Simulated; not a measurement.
# CaHI: one candidate structure, part 4 of 4

Aim: relax CaHI from this start, MnNbSi type (P-62m, No. 189), and see where it ends.

DFT PBE, scalar-relativistic, plane waves, PAW. The steps go on from the part before.

**5. A further run, with the input changed**

Input file input.yaml:

```yaml
crystal:
  lattice:
    - [9.2705413318, 0.0, 0.0]
    - [-4.6352706659, 8.0285243002, 0.0]
    - [0.0, 0.0, 4.1248954791]
  atoms:
    - { symbol: Ca, position: [0.3226219483, 0.0, 0.0] }
    - { symbol: Ca, position: [0.6773780517, 0.6773780517, 0.0] }
    - { symbol: Ca, position: [0.0, 0.3226219483, 0.0] }
    - { symbol: H, position: [0.3660948336, 0.0, 0.5] }
    - { symbol: H, position: [0.6339051664, 0.6339051664, 0.5] }
    - { symbol: H, position: [0.0, 0.3660948336, 0.5] }
    - { symbol: I, position: [0.3333333333, 0.6666666667, 0.0] }
    - { symbol: I, position: [0.6666666667, 0.3333333333, 0.0] }
    - { symbol: I, position: [0.0, 0.0, 0.5] }
basis:
  ecutwfc: 420
kpoints:
  mp_grid: { grid: [6, 6, 8] }
hamiltonian:
  xc: pbe
scf:
  occupations: { method: gaussian, width: 0.02 }
output:
  forces: true
  eigenvalues: true
  stress: true
total_charge: 1
```

Command:

```bash
$ dft run input.yaml --threads 1 --pin off --max-ram 2560MiB --backend cpu --events-out ev --progress --plain --runs-dir out
```

What it wrote, shortened:

```text
Warning: RAYON_NUM_THREADS=1 ignored (pool sized by the plan → 1); use --threads N
[...]
Pseudopotentials: kind: paw
Pseudopotential: Ca, paw, valence charge 10, recommended cutoff 420 eV (normal), Ca.paw
Pseudopotential: H, paw, valence charge 1, recommended cutoff 420 eV (normal), H.paw
Pseudopotential: I, paw, valence charge 17, recommended cutoff 420 eV (normal), I.paw
Functional definition: PBE
[...]
Crystal: 9 atoms, lattice volume = 307.011 Å³
[...]
  atom   5  H     -0.01799377    -0.03116613     0.00000000
  atom   6  H     -0.01799377     0.03116613     0.00000000
  atom   7  I      0.00000000     0.00000000     0.00000000
  atom   8  I      0.00000000     0.00000000     0.00000000
[...]
--- Stress (GPa, compression-positive) ---
        0.185963      -0.000000       0.000000
        0.000000       0.185963       0.000000
        0.000000       0.000000       0.807262
  P = ⅓ Tr σ = 0.3931 GPa (3.931 kbar)
--- Band table (eV; the first three rows and the last of 35) ---
[...]
```

It took 37 s on 1 thread of Intel Xeon 6975P-C (Granite Rapids), shared host; peak memory 0.74 GiB.

**6. Can this result be trusted?**

The run converged and reported no error. Convergence says nothing about whether the input makes sense.

In the input, total_charge is 1. The net charge is not the one intended, so the run treats another number of electrons.

To undo it: delete total_charge (the default then holds).

```tsv
run	ending	energy change	pressure (GPa)	gap (eV)	force (eV/Å)	cycles	time
step 4	converged	-	0.0	2.35	0.01	-	3.1 min
altered	converged	not comparable	0.4	0.00	0.17	11	37 s
```

A change of charge puts the total energy on another scale; the pressure goes from 0.0 to 0.4 GPa, the Fermi level moves into a band, so no gap parts filled from empty levels (it was 2.35 eV) and the largest force goes from 0.01 to 0.17 eV/Å. A charged periodic cell is neutralised by a uniform background, so its energy and pressure also depend on the cell's size.

**7. Results**

The summary covers parts 1 to 4. Changes of volume or cell count from the first structure of part 1.

Formation energies count from the elements, computed with the same settings in runs not shown here.

```
                          quantity                                                                       value
                              cell  a = 9.271 Å, b = 9.271 Å, c = 4.125 Å, α = 90.00°, β = 90.00°, γ = 120.00°
                       space group                                                             P-62m (No. 189)
                            volume                                                               34.11 Å³/atom
                   gap on the mesh                                                                     2.35 eV
formation energy from the elements                                                              -0.824 eV/atom
```

The space group stayed P-62m, and from the first guess the volume went from 24.73 to 34.11 Å³/atom. With -0.82 eV/atom it lies under the elements, which doesn't yet make it stable against other compounds of them. These runs have no spin-orbit coupling; with I it would split and shift bands.

These are semilocal Kohn-Sham gaps, which aren't the measured quantity. Such gaps usually fall short of the measured ones; spin-orbit coupling, left out here, narrows gaps with I, so the two errors partly cancel.
